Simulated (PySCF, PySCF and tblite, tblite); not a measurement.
# C6H10Cl+: a path driven as rotation about a bond, and NMR exchange, part 2 of 2

PySCF and tblite. Atoms count from 0. Earlier steps stand in the parts before.

### 7 Shieldings, saddle of leg 1: PBE0/pcSseg-1 in tetrahydrofuran

The job: settings as JSON, then the geometry in Å.

```
{"job": {"kind": "nmr", "xc": "PBE0", "basis": "pcSseg-1", "solvent": "tetrahydrofuran", "pop": false}, "charge": 1, "multiplicity": 1}
C     -1.367116     1.647406    -0.491654
C     -1.530566     0.386548    -0.126343
C     -0.429225    -0.588083     0.035067
C      0.646368    -0.332124     1.043778
C      1.724234     0.601664     0.467794
C     -0.177220    -1.568278    -1.043889
Cl    -1.155497    -2.395866     0.215702
H     -0.409332     2.079454    -0.719044
H     -2.220258     2.294015    -0.599324
H     -2.527424     0.007325     0.051213
H      1.128505    -1.270984     1.320810
H      0.220769     0.122385     1.939123
H      2.566931     0.612203     1.152843
H      2.071667     0.255979    -0.501697
H      1.360883     1.618692     0.374430
H     -0.715859    -1.467115    -1.980834
H      0.813140    -2.003222    -1.137977
```

Output:

```text
coarse grid: 14344 points
cycle   1  E = -693.9939560103  dE =  1.063e+00  |g| = 4.635e-01  |ddm| = 3.641e+00
cycle   2  E = -693.9532058648  dE =  4.075e-02  |g| = 6.236e-01  |ddm| = 1.102e+00
cycle   3  E = -694.0478527636  dE = -9.465e-02  |g| = 7.773e-02  |ddm| = 6.222e-01
cycle   4  E = -694.0489848202  dE = -1.132e-03  |g| = 4.108e-02  |ddm| = 1.000e-01
cycle   5  E = -694.0494076802  dE = -4.229e-04  |g| = 4.697e-03  |ddm| = 3.615e-02
cycle   6  E = -694.0494122750  dE = -4.595e-06  |g| = 1.850e-03  |ddm| = 5.234e-03
final grid: 132720 points
cycle   7  E = -694.0905810994  dE = -4.434e-05  |g| = 8.037e-03  |ddm| = 3.145e-02
cycle   8  E = -694.0905769732  dE =  4.126e-06  |g| = 8.728e-03  |ddm| = 1.394e-02
cycle   9  E = -694.0905960311  dE = -1.906e-05  |g| = 1.701e-03  |ddm| = 8.093e-03
cycle  10  E = -694.0905966773  dE = -6.463e-07  |g| = 3.659e-04  |ddm| = 1.744e-03
cycle  11  E = -694.0905967092  dE = -3.188e-08  |g| = 8.758e-05  |ddm| = 3.459e-04
cycle  12  E = -694.0905967110  dE = -1.787e-09  |g| = 2.265e-05  |ddm| = 1.087e-04
cycle  13  E = -694.0905967111  dE = -1.141e-10  |g| = 7.416e-06  |ddm| = 2.391e-05
converged SCF energy = -694.0905967111

GIAO shielding tensors (ppm)
atom      isotropic    diamagn.    paramagn.     s11        s22        s33       span
  0 C       51.869     255.567    -203.698    -58.973     41.914    172.666    231.638
  1 C       46.606     253.979    -207.373    -62.308     66.953    135.173    197.481
  2 C       34.806     257.657    -222.851    -83.530     42.968    144.979    228.509
  3 C      145.623     246.036    -100.413    123.517    143.139    170.213     46.695
  4 C      170.848     248.816     -77.968    158.779    165.645    188.122     29.343
  5 C      115.059     251.399    -136.340     75.013    115.856    154.308     79.294
  6 Cl     830.488    1146.202    -315.714    453.897    829.964   1207.602    753.705
  7 H       25.423      32.111      -6.689     21.881     24.075     30.313      8.432
  8 H       25.287      27.741      -2.455     22.935     24.440     28.485      5.550
  9 H       24.597      29.378      -4.781     21.018     23.546     29.226      8.207
 10 H       29.093      29.911      -0.818     22.947     30.322     34.011     11.064
 11 H       28.225      29.868      -1.643     24.361     27.721     32.592      8.231
 12 H       29.735      27.978       1.757     25.171     26.555     37.480     12.309
 13 H       30.378      30.864      -0.486     25.580     29.740     35.814     10.235
 14 H       29.869      30.930      -1.062     24.796     28.778     36.032     11.236
 15 H       26.362      28.429      -2.066     22.911     23.630     32.546      9.635
 16 H       26.093      28.719      -2.626     22.473     23.926     31.879      9.406
```

It took 20 s on 1 thread of AMD EPYC 7B13, shared host; peak memory 1 GiB.

This run: HOMO -9.03 eV, LUMO -3.20 eV.

### 8 Shieldings, end: PBE0/pcSseg-1 in tetrahydrofuran

The job: settings as JSON, then the geometry in Å.

```
{"job": {"kind": "nmr", "xc": "PBE0", "basis": "pcSseg-1", "solvent": "tetrahydrofuran", "pop": false}, "charge": 1, "multiplicity": 1}
C     -1.960376     1.171380    -1.004084
C     -1.145059     0.798171    -0.003111
C     -0.243413    -0.311377    -0.018553
C      0.644323    -0.502296     1.138785
C      1.826025     0.477980     0.926909
C     -0.072369    -1.187000    -1.189561
Cl    -1.356362    -2.241066    -0.454710
H     -2.047284     0.632641    -1.933650
H     -2.589133     2.040895    -0.901647
H     -1.152594     1.371757     0.915571
H      1.039736    -1.515668     1.191790
H      0.149402    -0.250539     2.076914
H      2.509997     0.363297     1.762938
H      2.357950     0.254911     0.006776
H      1.484794     1.508299     0.895981
H     -0.391239    -0.814672    -2.158121
H      0.866203    -1.732497    -1.245963
```

Output:

```text
coarse grid: 14344 points
cycle   1  E = -694.0299774598  dE =  9.304e-01  |g| = 3.909e-01  |ddm| = 3.612e+00
cycle   2  E = -693.9887488494  dE =  4.123e-02  |g| = 5.733e-01  |ddm| = 8.977e-01
cycle   3  E = -694.0689227365  dE = -8.017e-02  |g| = 6.886e-02  |ddm| = 5.089e-01
cycle   4  E = -694.0697072230  dE = -7.845e-04  |g| = 4.370e-02  |ddm| = 8.834e-02
cycle   5  E = -694.0702041529  dE = -4.969e-04  |g| = 5.373e-03  |ddm| = 3.561e-02
cycle   6  E = -694.0702101161  dE = -5.963e-06  |g| = 2.093e-03  |ddm| = 5.678e-03
final grid: 132720 points
cycle   7  E = -694.1122910837  dE = -5.894e-05  |g| = 7.050e-03  |ddm| = 3.854e-02
cycle   8  E = -694.1122905536  dE =  5.302e-07  |g| = 6.952e-03  |ddm| = 1.178e-02
cycle   9  E = -694.1123027144  dE = -1.216e-05  |g| = 1.337e-03  |ddm| = 6.271e-03
cycle  10  E = -694.1123031084  dE = -3.940e-07  |g| = 3.829e-04  |ddm| = 1.390e-03
cycle  11  E = -694.1123031444  dE = -3.601e-08  |g| = 1.161e-04  |ddm| = 3.576e-04
cycle  12  E = -694.1123031477  dE = -3.254e-09  |g| = 2.469e-05  |ddm| = 1.446e-04
cycle  13  E = -694.1123031478  dE = -1.546e-10  |g| = 5.612e-06  |ddm| = 2.970e-05
converged SCF energy = -694.1123031478

GIAO shielding tensors (ppm)
atom      isotropic    diamagn.    paramagn.     s11        s22        s33       span
  0 C        5.859     254.867    -249.008   -118.722    -37.728    174.028    292.750
  1 C       45.631     252.849    -207.218    -62.901     46.728    153.065    215.966
  2 C      -26.011     263.784    -289.796   -156.374    -73.988    152.327    308.701
  3 C      139.768     248.657    -108.890    120.017    141.245    158.041     38.024
  4 C      166.392     248.657     -82.265    149.339    161.829    188.007     38.667
  5 C      130.805     247.842    -117.038    103.451    122.852    166.111     62.661
  6 Cl     663.156    1146.272    -483.116    266.475    816.402    906.592    640.116
  7 H       23.280      30.246      -6.966     17.525     23.022     29.293     11.768
  8 H       23.266      27.036      -3.770     19.865     23.250     26.683      6.818
  9 H       23.991      31.700      -7.709     21.563     22.096     28.314      6.752
 10 H       28.535      30.284      -1.749     23.950     29.492     32.163      8.213
 11 H       27.977      30.250      -2.274     24.548     26.760     32.621      8.073
 12 H       29.383      27.490       1.894     25.320     26.034     36.796     11.476
 13 H       30.369      30.199       0.170     25.421     29.515     36.169     10.749
 14 H       30.460      30.460       0.000     25.829     29.095     36.456     10.627
 15 H       25.909      29.408      -3.499     22.628     23.200     31.899      9.271
 16 H       26.375      28.769      -2.394     22.907     24.410     31.807      8.900
```

It took 20 s on 1 thread of AMD EPYC 7B13, shared host; peak memory 1 GiB.

In short: HOMO -9.64 eV, LUMO -4.65 eV.

### 9 Barriers, rates and exchange

The job: settings as JSON, then the geometry in Å.

```
{"job": {"smiles": "C=C[C+](CC)CCl", "charge": 1, "mult": 1, "motion": "rotation", "what": "allyl or dienyl ion", "atoms": [1, 2], "drives": [{"terms": [["t", [0, 1, 2, 3], 0.25], ["t", [0, 1, 2, 5], 0.25], ["t", [9, 1, 2, 3], 0.25], ["t", [9, 1, 2, 5], 0.25]], "by": 180, "n": 12}], "study": "path", "level": {"kind": "nmr", "xc": "PBE0", "basis": "pcSseg-1", "solvent": "tetrahydrofuran"}, "fields": [80, 100, 250], "first": 4, "seed": 893, "kind": "path"}, "charge": 1, "multiplicity": 1}
C     -1.549452     1.658498     0.054866
C     -1.337097     0.462315    -0.517975
C     -0.346751    -0.483352    -0.100516
C      0.665300    -0.177455     0.925608
C      1.804061     0.591422     0.212759
C     -0.239305    -1.758009    -0.832617
Cl    -1.417516    -2.377068     0.400272
H     -1.002658     2.009109     0.915064
H     -2.288859     2.333098    -0.345018
H     -1.939591     0.176244    -1.370772
H      1.085257    -1.090415     1.347151
H      0.268767     0.437322     1.731716
H      2.585731     0.790596     0.940040
H      2.226658     0.003899    -0.597031
H      1.448531     1.535572    -0.188265
H     -0.673278    -1.806152    -1.828073
H      0.703204    -2.293593    -0.757119
```

Output:

```text
stationary points (kcal/mol above the start)
  n  kind          group   xTB      DFT    lowest mode
  0  minimum      C1       0.00     0.00      80.7
  1  saddle       C1       7.37    14.12    -157.5
  2  minimum      C1       0.43     0.61      60.8

GFN2-xTB energies: T/K, barrier G, reaction G (kcal/mol), k forward, k back (1/s)
 150.00     7.49     0.24       38.6       85.7
 200.00     7.63     0.22   1.93e+04   3.35e+04
 250.00     7.78     0.21   8.19e+05   1.24e+06
 298.15     7.94     0.19   9.38e+06    1.3e+07
 350.00     8.12     0.18    6.2e+07   8.07e+07
 400.00     8.30     0.18   2.43e+08   3.03e+08
 500.00     8.68     0.17   1.68e+09   1.98e+09

PBE0/pcSseg-1 + D3(BJ), IEF-PCM tetrahydrofuran energies: T/K, barrier G, reaction G (kcal/mol), k forward, k back (1/s)
 150.00    14.24     0.42   5.68e-09   2.34e-08
 200.00    14.38     0.41   0.000813    0.00225
 250.00    14.53     0.39       1.03       2.27
 298.15    14.69     0.38        106        201
 350.00    14.87     0.37   3.79e+03   6.43e+03
 400.00    15.05     0.36   4.99e+04   7.86e+04
 500.00    15.43     0.35   1.88e+06   2.68e+06
```

Barriers by level (kcal/mol; entropies in cal/(mol K)). Zero-point and thermal terms come from xTB in every row. ΔG‡ leaves symmetry out; the rate counts one path; effective ΔG‡, where given, is the barrier that would give that rate by Eyring's equation alone:

```csv
level,ΔE‡,with zero-point,ΔH‡,ΔS‡,ΔG‡ (298 K),ΔE of reaction,k at 298 K (1/s),effective ΔG‡
GFN2-xTB,7.37,7.23,6.72,-4.1,7.94,0.43,9.4e+06,7.94
"PBE0/pcSseg-1 + D3(BJ), IEF-PCM tetrahydrofuran",14.12,13.98,13.47,-4.1,14.69,0.61,1.1e+02,14.69
```

Sites that the driver pairs across this motion, and where their lines would merge (no couplings; faster rotations, inversion at nitrogen or exchange between molecules can average them sooner):

```csv
nucleus,sites: shielding (ppm),proton frequency (MHz),spread (Hz),coalescence (K),lines at 298 K
¹³C,C3: 148.9; C3 (end): 139.8,250,576,322,–
¹³C,C5: 122.6; C5 (end): 130.8,250,519,321,–
¹³C,C2: -19.8; C2 (end): -26.0,250,390,316,–
¹³C,C4: 162.4; C4 (end): 166.4,250,248,310,–
¹H,H15: 26.39; H15 (end): 25.91,250,120,300,–
¹H,H9: 24.45; H9 (end): 23.99,250,114,300,–
¹³C,C0: 4.1; C0 (end): 5.9,250,109,299,–
¹H,H11: 27.55; H11 (end): 27.98,250,105,299,–
```

Rows that set an atom against itself at the end compare its shielding in the two forms.

### 10 Summary of results

This closing draws on all 2 parts.

| quantity | value |
| --- | --- |
| barrier (PBE0/pcSseg-1 + D3(BJ), IEF-PCM tetrahydrofuran) | ΔE‡ 14.1, ΔG‡(298 K) 14.7 kcal/mol |
| barrier (GFN2-xTB) | ΔE‡ 7.4 kcal/mol |
| rate at 298 K | 1.1e+02 s⁻¹ |
| end of the path | 0.6 kcal/mol from the start |

In words: DFT puts the top 14.1 kcal/mol above the start (xTB: 7.4); the rate from the DFT barrier is 1.1e+02 s⁻¹ at 298 K. An error of 1.4 kcal/mol changes that rate tenfold.
